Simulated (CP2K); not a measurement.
# A workflow on CH6FInSi (SMILES F[CH]([SiH3])[InH2])

Wanted: a geometry optimisation (GFN1-xTB), then the harmonic vibrations of CH6FInSi. 

The calculation is run with CP2K 2026.2.

4 further runs of the same task are left out: 2 that didn't finish, 2 set aside as unsound or not needed.

### Step 1. The system as given

CH6FInSi: 10 atoms, total charge 0, spin state singlet. As SMILES, `F[CH]([SiH3])[InH2]`. The shape comes from GFN2-xTB, which is rough for such elements, and wasn't checked as a minimum. The run starts from this shape.

Bond lengths: F1–C2 1.424 Å, C2–Si3 1.906 Å, C2–In4 2.240 Å, C2–H5 1.095 Å, Si3–H6 1.467 Å, Si3–H7 1.473 Å, Si3–H8 1.470 Å, In4–H9 1.753 Å, In4–H10 1.741 Å. Some angles: F1–C2–Si3 110.0°, F1–C2–In4 96.6°, Si3–C2–In4 116.5°, F1–C2–H5 104.9°, Si3–C2–H5 113.9°, In4–C2–H5 112.8°, C2–Si3–H6 109.8°, C2–Si3–H7 104.8°, C2–Si3–H8 108.4°, C2–In4–H9 122.4°.

### Step 2. A structure relaxation at GFN1-xTB (run 1)

molecule.pdb reads:

```
HETATM    1 F    MOL A   1      -1.686   0.729  -0.059  1.00  0.00           F
HETATM    2 C    MOL A   1      -0.263   0.728  -0.021  1.00  0.00           C
HETATM    3 Si   MOL A   1       0.345  -0.075   1.597  1.00  0.00          SI
HETATM    4 In   MOL A   1       0.043  -0.453  -1.900  1.00  0.00          IN
HETATM    5 H    MOL A   1       0.023   1.779  -0.130  1.00  0.00           H
HETATM    6 H    MOL A   1      -0.245   0.618   2.747  1.00  0.00           H
HETATM    7 H    MOL A   1       1.809   0.085   1.569  1.00  0.00           H
HETATM    8 H    MOL A   1      -0.048  -1.491   1.587  1.00  0.00           H
HETATM    9 H    MOL A   1      -0.055   0.273  -3.493  1.00  0.00           H
HETATM   10 H    MOL A   1       0.076  -2.194  -1.897  1.00  0.00           H
END
```

mol.inp reads:

```
&FORCE_EVAL
 METHOD QS
 &DFT
  CHARGE 0
  MULTIPLICITY 1
  &QS
   METHOD XTB
   EPS_DEFAULT 1.0E-10
   &XTB
    GFN_TYPE TBLITE
    &TBLITE
     METHOD GFN1
    &END
    CHECK_ATOMIC_CHARGES F
   &END
  &END
  &POISSON
   PERIODIC NONE
   POISSON_SOLVER ANALYTIC
  &END
  &SCF
   SCF_GUESS ATOMIC
   EPS_SCF 1.0E-07
   MAX_SCF 150
   ADDED_MOS 4
   &DIAGONALIZATION
    ALGORITHM STANDARD
   &END
   &MIXING
    METHOD DIRECT_P_MIXING
    ALPHA 0.4
   &END
   &SMEAR ON
    METHOD FERMI_DIRAC
    ELECTRONIC_TEMPERATURE [K] 300
   &END
  &END
  &PRINT
   &MOMENTS
    PERIODIC F
    REFERENCE COM
    MAX_MOMENT 1
   &END
   &MULLIKEN OFF
   &END
   &HIRSHFELD OFF
   &END
  &END
 &END
 &SUBSYS
  &CELL
   ABC [angstrom] 13.5 14 16.2
   PERIODIC NONE
  &END
  &TOPOLOGY
   COORD_FILE_NAME molecule.pdb
   COORD_FILE_FORMAT PDB
   CONN_FILE_FORMAT OFF
   &CENTER_COORDINATES
   &END
  &END
 &END
&END

&MOTION
 &GEO_OPT
  OPTIMIZER LBFGS
  MAX_ITER 100
  MAX_FORCE 1.0E-04
  RMS_FORCE 6.7E-05
 &END
 &PRINT
  &TRAJECTORY
   &EACH
    GEO_OPT 1
   &END
  &END
  &FORCES ON
   &EACH
    GEO_OPT 1
   &END
  &END
  &RESTART OFF
  &END
  &RESTART_HISTORY OFF
  &END
 &END
&END

&GLOBAL
 PROJECT_NAME mol
 RUN_TYPE GEO_OPT
 PRINT_LEVEL LOW
&END
```

Run with:

```bash
$ OMP_NUM_THREADS=1 cp2k.psmp -i mol.inp -o mol.out
```

Standard output:

```text
CP2K| version string:                                       CP2K version 2026.2
[...]
 GLOBAL| Method name                                                        CP2K
[...]
 GLOBAL| Run type                                                        GEO_OPT
[...]
                             - Atoms:                                         10
[...]
                             - Spherical basis functions:                     38
[...]
 Number of electrons:                                                         24
[...]
  *** SCF run converged in    12 steps ***
[...]
 ENERGY| Total FORCE_EVAL ( QS ) energy [hartree]            -13.828633604811040
[...]
 OPT| Step number                                                              1
[...]
 OPT| Total energy [hartree]                                      -13.8296834323
[...]
 OPT| Step number                                                             86
[...]
 OPT| Total energy [hartree]                                      -13.8380131711
[...]
 OPT| Step number                                                             87
[...]
 OPT| Total energy [hartree]                                      -13.8380136791
[...]
 ***                    GEOMETRY OPTIMIZATION COMPLETED                      ***
[...]
  *** SCF run converged in     1 steps ***
[...]
  Fermi energy:                                                -0.23106480705362
[...]
 TB_DIPOLE| Moment [Debye]          1.01105225       0.13085726      -3.07574543
 TB_DIPOLE| Derivative [a.u.]       0.00000000       0.00000000       0.00000000
 ENERGY| Total FORCE_EVAL ( QS ) energy [hartree]            -13.838013679099411
[...]
```

Wall time 4.2 s (1 thread of Intel Xeon Platinum 8488C (Sapphire Rapids), shared host); peak memory 0.19 GiB.

The path in brief:

| step | energy from the first frame kept (eV) | largest force (eV/Å) |
| --- | --- | --- |
| 1 | 0.0000 | 0.6969 |
| 5 | -0.0451 | 0.5032 |
| 9 | -0.0619 | 0.5185 |
| 13 | -0.0959 | 0.4197 |
| 17 | -0.1574 | 0.1702 |
| 21 | -0.1690 | 0.1594 |
| 25 | -0.1730 | 0.0343 |
| 29 | -0.1756 | 0.0764 |
| 33 | -0.1776 | 0.0517 |
| 37 | -0.1800 | 0.0386 |
| 41 | -0.1812 | 0.0200 |
| 45 | -0.1822 | 0.0380 |
| 49 | -0.1867 | 0.0657 |
| 53 | -0.1971 | 0.1621 |
| 57 | -0.2124 | 0.1749 |
| 61 | -0.2204 | 0.0724 |
| 65 | -0.2245 | 0.0585 |
| 69 | -0.2259 | 0.0235 |
| 73 | -0.2264 | 0.0259 |
| 77 | -0.2265 | 0.0136 |
| 81 | -0.2266 | 0.0072 |
| 85 | -0.2266 | 0.0080 |
| 88 | -0.2267 | 0.0068 |

After the run. Bond lengths: F1–C2 1.484 Å, C2–Si3 1.872 Å, C2–In4 2.233 Å, C2–H5 1.102 Å, Si3–H6 1.447 Å, Si3–H7 1.465 Å, Si3–H8 1.450 Å, In4–H9 1.723 Å, In4–H10 1.716 Å. Some angles: F1–C2–Si3 79.2°, F1–C2–In4 110.0°, Si3–C2–In4 130.4°, F1–C2–H5 103.3°, Si3–C2–H5 117.6°, In4–C2–H5 107.6°, C2–Si3–H6 109.3°, C2–Si3–H7 114.7°, C2–Si3–H8 107.7°, C2–In4–H9 117.7°.

### Step 3. The harmonic vibrations at GFN1-xTB (run 2)

job.py reads:

```python
import numpy as np
from ase import Atoms
from ase.calculators.cp2k import CP2K
from ase.vibrations import Vibrations
from ase.thermochemistry import IdealGasThermo

atoms = Atoms(['F', 'C', 'Si', 'In', 'H', 'H', 'H', 'H', 'H', 'H'],
              positions=[(5.204461, 7.119367, 9.066503),
                         (6.364993, 7.719072, 8.362508),
                         (7.129004, 7.327750, 10.025785),
                         (6.641618, 6.739618, 6.375021),
                         (6.042107, 8.756637, 8.180562),
                         (6.397651, 8.020295, 11.063993),
                         (8.535848, 7.713271, 10.157879),
                         (7.073907, 5.890506, 10.209274),
                         (7.855304, 7.376962, 5.331126),
                         (5.639106, 5.410521, 5.957349)])
atoms.set_cell([13.3, 13.3, 15.7])
atoms.center()
cp2k_input = """
&FORCE_EVAL
    METHOD Quickstep
    &DFT
        CHARGE 0
        MULTIPLICITY 1
        # Quickstep
        &QS
            METHOD XTB
            EPS_DEFAULT 1.0E-10
            &XTB
                GFN_TYPE TBLITE
                &TBLITE
                    METHOD GFN1
                &END TBLITE
                CHECK_ATOMIC_CHARGES F
            &END XTB
        &END QS
        &POISSON
            PERIODIC NONE
            POISSON_SOLVER ANALYTIC
        &END POISSON
        # self-consistent field
        &SCF
            SCF_GUESS ATOMIC
            EPS_SCF 1.0E-08
            MAX_SCF 150
            ADDED_MOS 4
            &DIAGONALIZATION
                ALGORITHM STANDARD
            &END DIAGONALIZATION
            &MIXING
                METHOD DIRECT_P_MIXING
                ALPHA 0.4
            &END MIXING
            &SMEAR ON
                METHOD FERMI_DIRAC
                ELECTRONIC_TEMPERATURE [K] 300
            &END SMEAR
        &END SCF
        # extra output
        &PRINT
            &MOMENTS
                PERIODIC F
                REFERENCE COM
                MAX_MOMENT 1
            &END MOMENTS
            &MULLIKEN OFF
            &END MULLIKEN
            &HIRSHFELD OFF
            &END HIRSHFELD
        &END PRINT
    &END DFT
    &SUBSYS
    &END SUBSYS
&END FORCE_EVAL
"""
cp2k = CP2K(command="cp2k.psmp -s", label="molecule", inp=cp2k_input, basis_set=None, basis_set_file=None, potential_file=None, pseudo_potential=None, xc=None, cutoff=None, max_scf=None, charge=None, uks=False,
            force_eval_method=None, print_level="LOW", poisson_solver=None, stress_tensor=False)
atoms.calc = cp2k
energy = atoms.get_potential_energy()
print(f"energy {energy:.6f} eV")
vib = Vibrations(atoms, delta=0.02)
vib.run()
vib.summary()
modes = vib.get_energies()[-24:]
thermo = IdealGasThermo(vib_energies=modes, potentialenergy=energy, atoms=atoms, geometry="nonlinear", symmetrynumber=1, spin=0, ignore_imag_modes=True)
thermo.get_gibbs_energy(temperature=298.15, pressure=101325.0)
```

Run with:

```bash
$ OMP_NUM_THREADS=1 python job.py
```

Standard output:

```text
energy -376.551502 eV
---------------------
  #    meV     cm^-1
---------------------
  0    1.9i     15.1i
  1    0.8i      6.2i
  2    0.7i      5.5i
  3    0.0       0.0
  4    0.0       0.1
  5    0.0       0.1
  6    9.8      79.1
  7   11.8      95.2
  8   18.0     145.2
  9   26.7     215.4
 10   34.4     277.1
 11   43.7     352.3
 12   49.1     396.0
 13   54.3     437.6
 14   73.0     588.9
 15   75.1     605.8
 16   77.6     625.5
 17   93.0     749.9
 18  101.7     820.1
 19  106.2     856.9
 20  109.1     880.3
 21  112.0     903.0
 22  113.3     913.7
 23  144.4    1164.5
 24  207.1    1670.7
 25  217.6    1755.3
 26  264.3    2131.5
 27  273.9    2209.2
 28  276.8    2232.1
 29  360.8    2909.9
---------------------
Zero-point energy: 1.427 eV
Enthalpy components at T = 298.15 K:
===============================
Enthalpy components at T = 298.15 K:
===============================
E_pot               -376.552 eV
E_ZPE                  1.427 eV
Cv_trans (0->T)        0.039 eV
Cv_rot (0->T)          0.039 eV
Cv_vib (0->T)          0.136 eV
-------------------------------
U                   -374.912 eV
===============================
(C_v -> C_p)           0.026 eV
-------------------------------
H                   -374.886 eV
===============================

Entropy components at T = 298.15 K and P = 101325.0 Pa:
=================================================
{"":15s}{"S":13s}     {"T*S:13s}
S_trans (1 bar)    0.0017994 eV/K        0.536 eV
S_rot              0.0012106 eV/K        0.361 eV
S_elec             0.0000000 eV/K        0.000 eV
S_vib              0.0008291 eV/K        0.247 eV
S (1 bar -> P)    -0.0000011 eV/K       -0.000 eV
-------------------------------------------------
S                  0.0038380 eV/K        1.144 eV
=================================================

Free energy components at T = 298.15 K and P = 101325.0 Pa:
=======================
    H       -374.886 eV
 -T*S         -1.144 eV
-----------------------
    G       -376.030 eV
=======================
```

molecule.out, cut to the lines that bear on the results:

```text
CP2K| version string:                                       CP2K version 2026.2
[...]
 GLOBAL| Method name                                                        CP2K
[...]
 GLOBAL| Run type                                                   ENERGY_FORCE
[...]
 *** WARNING in qs_kind_types.F:2330 :: Information provided in the input ***
 *** file regarding BASIS for KIND <F> will be ignored!                   ***
 *** WARNING in qs_kind_types.F:2330 :: Information provided in the input ***
 *** file regarding BASIS for KIND <C> will be ignored!                   ***
 *** WARNING in qs_kind_types.F:2330 :: Information provided in the input ***
 *** file regarding BASIS for KIND <Si> will be ignored!                  ***
 *** WARNING in qs_kind_types.F:2330 :: Information provided in the input ***
 *** file regarding BASIS for KIND <In> will be ignored!                  ***
[...]
  Fermi energy:                                                -0.23108190000831
[...]
 TB_DIPOLE| Moment [Debye]          1.00577151       0.13324252      -3.03226071
 TB_DIPOLE| Derivative [a.u.]       0.00000000       0.00000000       0.00000000
 ENERGY| Total FORCE_EVAL ( QS ) energy [hartree]            -13.837855686726298
[...]
 Number of electrons:                                                         24
[...]
  *** SCF run converged in    11 steps ***
[...]
```

Run time: 5.1 s. Hardware: 1 thread of Intel Xeon Platinum 8488C (Sapphire Rapids), shared host; peak memory 0.19 GiB.

### Step 4. Results

| quantity | value |
| --- | --- |
| run 1, GFN1-xTB: total energy at the end | -13.83801 Eh |
| run 1, GFN1-xTB: dipole moment (from atomic charges alone) | 3.24 D |
| run 2, GFN1-xTB: lowest harmonic wavenumber | 79 cm⁻¹ |
| run 2, GFN1-xTB: highest harmonic wavenumber | 2910 cm⁻¹ |
| run 2, GFN1-xTB: zero-point energy | 137.7 kJ/mol |
| run 2, GFN1-xTB: ideal-gas entropy at 298.15 K (symmetry number 1 as used) | 88.5 cal/(mol K) |

**Reading.** The dipole (run 1, GFN1-xTB) comes from point charges on the atoms alone, without atomic dipoles, so it is partial. The optimisation (run 1, GFN1-xTB) took 87 steps and changed the energy by -0.255 eV. All 24 modes (run 2, GFN1-xTB) are real, so the shape is a minimum at this level.
